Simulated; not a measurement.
# AlClH4OSi: geometry optimisation from a Python script

Wanted for AlClH4OSi: a geometry optimisation. SMILES: [OH][Al]([SiH3])[Cl].

All numbers are computed with the Python package of the program. Level of theory: CAM-B3LYP/def2-SVP.

## (1) Starting point

Bond lengths: O1–Al2 1.815 Å, Al2–Si3 2.344 Å, Al2–Cl4 2.169 Å, O1–H5 1.044 Å, Si3–H6 1.473 Å, Si3–H7 1.446 Å, Si3–H8 1.540 Å. Angles: O1–Al2–Si3 119.6°, O1–Al2–Cl4 120.0°, Si3–Al2–Cl4 120.3°, Al2–O1–H5 103.0°, Al2–Si3–H6 110.1°, Al2–Si3–H7 110.9°, Al2–Si3–H8 108.1°, H6–Si3–H7 111.5°, H6–Si3–H8 107.9°, H7–Si3–H8 108.2°.

The script holds or builds the structure itself.

## (2) The script

opt.py

```python
'''Geometry optimisation of AlClH4OSi.'''

import itertools

import dft
from ase.data import atomic_numbers, covalent_radii
import numpy as np

GEOMETRY = '''
O     0.67360    1.73100   -1.40930
Al   -0.07760    0.13100   -0.99780
Si    0.08950   -0.69680    1.18850
Cl   -1.03580   -1.04930   -2.54540
H    -0.11080    2.40430   -1.26020
H    -0.53900    0.24190    2.13400
H    -0.49120   -2.01750    1.28620
H     1.58330   -0.80170    1.54810
'''

molecule = dft.Crystal.molecule()
for line in GEOMETRY.strip().splitlines():
    symbol, *xyz = line.split()
    molecule = molecule.atom(symbol, [float(v) for v in xyz])

job = molecule.calculation().basis(gaussian='def2-SVP').functional('cam_b3lyp')
symbols = [site.symbol for site in molecule.cartesian_sites]
start = np.array([site.position_ang for site in molecule.cartesian_sites], dtype=float)
rep = job.relax(force_tolerance=0.02, max_steps=100).run(threads=1, backend='cpu').report
end = np.array(rep['positions_ang'])

print(f'E = {rep["free_energy_ev"]:.6f} eV = {rep["free_energy_ev"] / 27.211386246:.7f} Ha')
print('converged:', rep['converged'], ' doubts:', rep['published_state_doubts'] or 'none')

# pairs closer than 1.2 times the sum of covalent radii, before or after
radius = [covalent_radii[atomic_numbers[s]] for s in symbols]
span = lambda where, i, j: np.linalg.norm(where[i] - where[j])
bonded = [(i, j) for i, j in itertools.combinations(range(len(symbols)), 2) if min(span(start, i, j), span(end, i, j)) < 1.2 * (radius[i] + radius[j])]
print('pair        before    after (A)')
for i, j in bonded:
    print(f'{symbols[i]}{i}-{symbols[j]}{j}'.ljust(10), f'{span(start, i, j):8.4f} {span(end, i, j):8.4f}')
with open('alclh4osi_opt.xyz', 'w') as handle:
    handle.write(f'{len(symbols)}\nrelaxed AlClH4OSi\n')
    handle.writelines(f'{s:2s} {x:11.6f} {y:11.6f} {z:11.6f}\n' for s, (x, y, z) in zip(symbols, end))
```

## (3) What the engine is handed

The package turns the script's settings into the engine's input:

```yaml
crystal:
  periodic: [false, false, false]
  atoms:
    - { symbol: O, position_ang: [0.6736, 1.731, -1.4093] }
    - { symbol: Al, position_ang: [-0.0776, 0.131, -0.9978] }
    - { symbol: Si, position_ang: [0.0895, -0.6968, 1.1885] }
    - { symbol: Cl, position_ang: [-1.0358, -1.0493, -2.5454] }
    - { symbol: H, position_ang: [-0.1108, 2.4043, -1.2602] }
    - { symbol: H, position_ang: [-0.539, 0.2419, 2.134] }
    - { symbol: H, position_ang: [-0.4912, -2.0175, 1.2862] }
    - { symbol: H, position_ang: [1.5833, -0.8017, 1.5481] }
basis:
  gaussian:
    orbitals: def2-SVP
hamiltonian:
  xc: cam_b3lyp
relax:
  f_tol: 0.02
  max_steps: 100
```

## (4) Running it

Started as:

```sh
python opt.py
```

Standard output:

```text
E = -29102.409990 eV = -1069.4938408 Ha
converged: True  doubts: none
pair        before    after (A)
O0-Al1       1.8148   1.6895
O0-H4        1.0444   0.9600
Al1-Si2      2.3437   2.4233
Al1-Cl3      2.1694   2.1065
Si2-H5       1.4731   1.4912
Si2-H6       1.4460   1.4898
Si2-H7       1.5401   1.4914
```

It took 46 s on 1 thread of Arm Neoverse V2, shared host; peak memory 0.29 GiB.

alclh4osi_opt.xyz, as written:

```xyz
8
relaxed AlClH4OSi
O     0.306085    1.818360   -1.160274
Al   -0.191350    0.221415   -0.922272
Si    0.137521   -0.759214    1.269183
Cl   -1.060221   -0.810143   -2.540381
H     0.256306    2.362001   -1.949936
H    -0.551260    0.057141    2.309841
H    -0.395169   -2.149076    1.332854
H     1.590088   -0.797583    1.605085
```

## (5) What the engine kept of the run

The report of the run holds:

```csv
item,value
SCF cycles in all,101
orbitals,88
total energy (eV),-29102.40999
```

## (6) The relaxation, step by step

Relaxation path:

```csv
step,E - E(step 1) (eV),largest force component (eV/Å)
1,0.0000,3.5503
2,-0.3378,1.6888
3,-0.4050,2.0496
4,-0.5806,0.3494
5,-0.6369,0.3135
6,-0.5215,2.9248
7,-0.6694,0.0882
8,-0.6750,0.0880
9,-0.6765,0.0269
10,-0.6768,0.0553
11,-0.6770,0.0208
12,-0.6770,0.0054
```

Step 1 is the start. Step 6 was tried and not accepted.

Before: Bond lengths: O1–Al2 1.815 Å, Al2–Si3 2.344 Å, Al2–Cl4 2.169 Å, O1–H5 1.044 Å, Si3–H6 1.473 Å, Si3–H7 1.446 Å, Si3–H8 1.540 Å. Angles: O1–Al2–Si3 119.6°, O1–Al2–Cl4 120.0°, Si3–Al2–Cl4 120.3°, Al2–O1–H5 103.0°, Al2–Si3–H6 110.1°, Al2–Si3–H7 110.9°, Al2–Si3–H8 108.1°, H6–Si3–H7 111.5°, H6–Si3–H8 107.9°, H7–Si3–H8 108.2°.

After: Bond lengths: O1–Al2 1.689 Å, Al2–Si3 2.423 Å, Al2–Cl4 2.106 Å, O1–H5 0.960 Å, Si3–H6 1.491 Å, Si3–H7 1.490 Å, Si3–H8 1.491 Å. Angles: O1–Al2–Si3 118.0°, O1–Al2–Cl4 118.4°, Si3–Al2–Cl4 123.5°, Al2–O1–H5 129.5°, Al2–Si3–H6 110.3°, Al2–Si3–H7 111.6°, Al2–Si3–H8 110.3°, H6–Si3–H7 108.4°, H6–Si3–H8 107.9°, H7–Si3–H8 108.3°.

## (7) Summary of results

| quantity | value |
| --- | --- |
| total energy | -29102.4100 eV |
| dipole moment | 0.98 D |
| moves of the relaxation | 10 |
| energy gained | 0.677 eV |
| last largest force component | 0.0054 eV/Å |

What this shows: The relaxation took 10 moves; the largest shift is 0.782 Å, of atom 5 (H). The end point is the stationary point reached from this start; no frequency run checks that it is a minimum, and the basis set is modest.
